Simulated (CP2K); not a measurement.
# Si2F6 (hexafluorodisilane): GFN1-xTB

Aim: the energy difference between two shapes of Si2F6 (hexafluorodisilane) at GFN1-xTB, from 2 runs. 

The calculation is run with CP2K 2026.2.

1 further run of the same task is left out (set aside as unsound or not needed).

## (1) The structure to begin with

Si2F6: 8 atoms, total charge 0, spin state singlet. SMILES: `F[Si](F)(F)[Si](F)(F)F`. Geometry: relaxed at GFN2-xTB.

Bond lengths: F1–Si2 1.583 Å, Si2–F3 1.583 Å, Si2–F4 1.583 Å, Si2–Si5 2.247 Å, Si5–F6 1.583 Å, Si5–F7 1.583 Å, Si5–F8 1.583 Å. Some angles: F1–Si2–F3 104.3°, F1–Si2–F4 104.3°, F1–Si2–Si5 114.1°, F3–Si2–F4 104.3°, F3–Si2–Si5 114.3°, F4–Si2–Si5 114.3°, Si2–Si5–F6 114.4°, Si2–Si5–F7 114.3°, Si2–Si5–F8 114.2°, F6–Si5–F7 104.1°.

## (2) Energy and forces at GFN1-xTB

Contents of job.inp:

```
&GLOBAL
 PROJECT job
 RUN_TYPE ENERGY_FORCE
 PRINT_LEVEL MEDIUM
&END

&FORCE_EVAL
 METHOD Quickstep
 &DFT
  &QS
   METHOD XTB
   EPS_DEFAULT 1.0E-10
   &XTB
    GFN_TYPE 1
    CHECK_ATOMIC_CHARGES F
   &END
  &END
  # cluster boundary conditions
  &POISSON
   PERIODIC NONE
   POISSON_SOLVER ANALYTIC
  &END
  &SCF
   SCF_GUESS ATOMIC
   EPS_SCF 1.0E-06
   MAX_SCF 30
   &OT
    MINIMIZER DIIS
    PRECONDITIONER FULL_SINGLE_INVERSE
   &END
   &OUTER_SCF
    EPS_SCF 1.0E-06
    MAX_SCF 5
   &END
  &END
  # extra output
  &PRINT
   &MOMENTS
    PERIODIC F
    REFERENCE COM
    MAX_MOMENT 1
   &END
   &MO_CUBES
    NLUMO 5
    NHOMO -1
    WRITE_CUBE F
   &END
   &HIRSHFELD OFF
   &END
  &END
 &END
 # structure
 &SUBSYS
  # vacuum box
  &CELL
   ABC 14.4 13.7 12.5
   PERIODIC NONE
  &END
  &COORD
   F      7.612940     4.982680     7.503435
   Si     7.958980     6.024430     6.362855
   F      8.171260     5.134640     5.071335
   F      9.411030     6.536440     6.728745
   Si     6.436940     7.659430     6.118875
   F      6.207360     8.536890     7.416125
   F      6.792760     8.717320     4.996565
   F      4.988970     7.147700     5.734815
  &END
 &END
 # extra output
 &PRINT
  &FORCES ON
  &END
 &END
&END
```

The run is started by

```
$ OMP_NUM_THREADS=1 cp2k.psmp job.inp > job.out
```

What it wrote:

```text
CP2K| version string:                                       CP2K version 2026.2
[...]
 GLOBAL| Method name                                                        CP2K
[...]
 GLOBAL| Run type                                                   ENERGY_FORCE
[...]
                             - Atoms:                                          8
[...]
                             - Spherical basis functions:                     42
[...]
 Number of electrons:                                                         50
[...]
     1 OT DIIS     0.80E-01    0.0     0.16579859       -34.6186498725 -3.46E+01
[...]
    15 OT DIIS     0.80E-01    0.0     0.00000070       -35.0356957245 -3.94E-11
  *** SCF run converged in    15 steps ***
[...]
 TB_DIPOLE| Moment [Debye]          0.00662688      -0.00632035      -0.00725924
 TB_DIPOLE| Derivative [a.u.]       0.00000000       0.00000000       0.00000000
[...]
 ENERGY| Total FORCE_EVAL ( QS ) energy [hartree]            -35.035695724539799
 FORCES| Atomic forces [hartree/bohr]
 FORCES|   Atom     x               y               z               |f|
 FORCES|      1 -3.18977605E-03 -8.15837578E-04  3.04036937E-03   4.48152967E-03
 FORCES|      2  1.40113586E-02 -1.53274323E-02  2.45839154E-03   2.09115289E-02
 FORCES|      3 -1.50888956E-03 -3.86913677E-04 -4.33394520E-03   4.60538064E-03
 FORCES|      4  2.36461000E-03  3.94241224E-03  7.61943521E-04   4.65988762E-03
 FORCES|      5 -1.43422198E-02  1.54643106E-02 -2.20661441E-03   2.12064453E-02
 FORCES|      6  1.53093846E-03  2.29668744E-04  4.49952850E-03   4.75839017E-03
 FORCES|      7  3.19238216E-03  7.46798251E-04 -3.28498549E-03   4.64113576E-03
 FORCES|      8 -2.05840371E-03 -3.85300628E-03 -9.34687834E-04   4.46725022E-03
 FORCES| Sum    -1.95156391E-16 -3.17020715E-16 -8.77119558E-17
 FORCES| Total atomic force                                       3.82467695E-16
[...]
```

Run time: 0.36 s. Hardware: 1 thread of Arm Neoverse V2, shared host.

## (3) The distorted shape at the same level

Contents of run.inp:

```
&GLOBAL
  PROJECT run
  RUN_TYPE ENERGY_FORCE
  PRINT_LEVEL MEDIUM
&END GLOBAL

&FORCE_EVAL
  METHOD Quickstep
  &DFT
    &QS
      METHOD XTB
      EPS_DEFAULT 1.0E-10
      &XTB
        GFN_TYPE 1
        CHECK_ATOMIC_CHARGES F
      &END XTB
    &END QS
    &POISSON
      PERIODIC NONE
      POISSON_SOLVER ANALYTIC
    &END POISSON
    &SCF
      SCF_GUESS ATOMIC
      EPS_SCF 1.0E-06
      MAX_SCF 30
      &OT
        MINIMIZER DIIS
        PRECONDITIONER FULL_SINGLE_INVERSE
      &END OT
      &OUTER_SCF
        EPS_SCF 1.0E-06
        MAX_SCF 5
      &END OUTER_SCF
    &END SCF
    &PRINT
      &MOMENTS
        PERIODIC F
        REFERENCE COM
        MAX_MOMENT 1
      &END MOMENTS
      &MO_CUBES
        NLUMO 5
        NHOMO -1
        WRITE_CUBE F
      &END MO_CUBES
      &HIRSHFELD OFF
      &END HIRSHFELD
    &END PRINT
  &END DFT
  &SUBSYS
    &CELL
      ABC 14.5 13.8 12.7
      PERIODIC NONE
    &END CELL
    &COORD
      F      7.718694     5.006364     7.688606
      Si     8.068430     6.150008     6.461920
      F      8.233807     5.217682     5.169091
      F      9.504124     6.705178     6.809090
      Si     6.504624     7.664896     6.281794
      F      6.222772     8.599908     7.407096
      F      6.967398     8.793636     5.011394
      F      4.995876     7.180481     5.903409
    &END COORD
  &END SUBSYS
  &PRINT
    &FORCES ON
    &END FORCES
  &END PRINT
&END FORCE_EVAL
```

The run is started by

```
$ OMP_NUM_THREADS=1 cp2k.psmp -i run.inp -o run.out
```

What it wrote:

```text
CP2K| version string:                                       CP2K version 2026.2
[...]
 GLOBAL| Method name                                                        CP2K
[...]
 GLOBAL| Run type                                                   ENERGY_FORCE
[...]
                             - Atoms:                                          8
[...]
                             - Spherical basis functions:                     42
[...]
 Number of electrons:                                                         50
[...]
     1 OT DIIS     0.80E-01    0.0     0.17559823       -34.5242268061 -3.45E+01
[...]
    17 OT DIIS     0.80E-01    0.0     0.00000078       -35.0075308923 -5.89E-11
  *** SCF run converged in    17 steps ***
[...]
 TB_DIPOLE| Moment [Debye]          0.16575091       0.01990279       0.62714673
 TB_DIPOLE| Derivative [a.u.]       0.00000000       0.00000000       0.00000000
[...]
 ENERGY| Total FORCE_EVAL ( QS ) energy [hartree]            -35.007530892317241
 FORCES| Atomic forces [hartree/bohr]
 FORCES|   Atom     x               y               z               |f|
 FORCES|      1  9.26230606E-03  3.16791564E-02 -3.13273543E-02   4.55056303E-02
 FORCES|      2  1.94085947E-02 -6.92391568E-02  2.64506090E-02   7.66184644E-02
 FORCES|      3 -1.04865392E-03  7.80593909E-03  7.86308076E-03   1.11292587E-02
 FORCES|      4 -1.69864819E-04  8.51560833E-04  4.03172312E-04   9.57370264E-04
 FORCES|      5 -2.73888158E-02  2.18041034E-02 -9.71618548E-02   1.03276290E-01
 FORCES|      6 -7.36495915E-03  4.31782825E-02  5.86615970E-02   7.32105844E-02
 FORCES|      7 -1.35704820E-02 -3.65773682E-02  3.55203753E-02   5.27613391E-02
 FORCES|      8  2.08718749E-02  4.97482774E-04 -4.09625254E-04   2.08818209E-02
 FORCES| Sum     8.32667268E-17 -3.64291930E-17 -8.39172482E-17
 FORCES| Total atomic force                                       1.23703429E-16
[...]
```

Wall time 0.36 s (1 thread of Arm Neoverse V2, shared host).

## (4) Results

Level: GFN1-xTB.

| quantity | value |
| --- | --- |
| first shape: total energy | -35.03570 Eh |
| first shape: dipole moment (from atomic charges alone) | 0.01 D |
| first shape: HOMO energy | -13.13 eV |
| first shape: dispersion energy | -6.58 kJ/mol |
| first shape: largest force on an atom | 1.090 eV/Å |
| distorted shape: total energy | -35.00753 Eh |
| distorted shape: dipole moment (from atomic charges alone) | 0.65 D |
| distorted shape: HOMO energy | -13.31 eV |
| distorted shape: dispersion energy | -6.56 kJ/mol |
| distorted shape: largest force on an atom | 5.311 eV/Å |
| energy change with the atoms displaced | 0.766 eV |

With the atoms displaced the energy rises by 0.77 eV (73.9 kJ/mol). The first shape isn't relaxed at this level, so the change isn't measured from a minimum. The largest force (first shape) is 1.09 eV/Å: the shape isn't a stationary point for this species at this level. The dipole (distorted shape) comes from point charges on the atoms alone, without atomic dipoles, so it is partial.
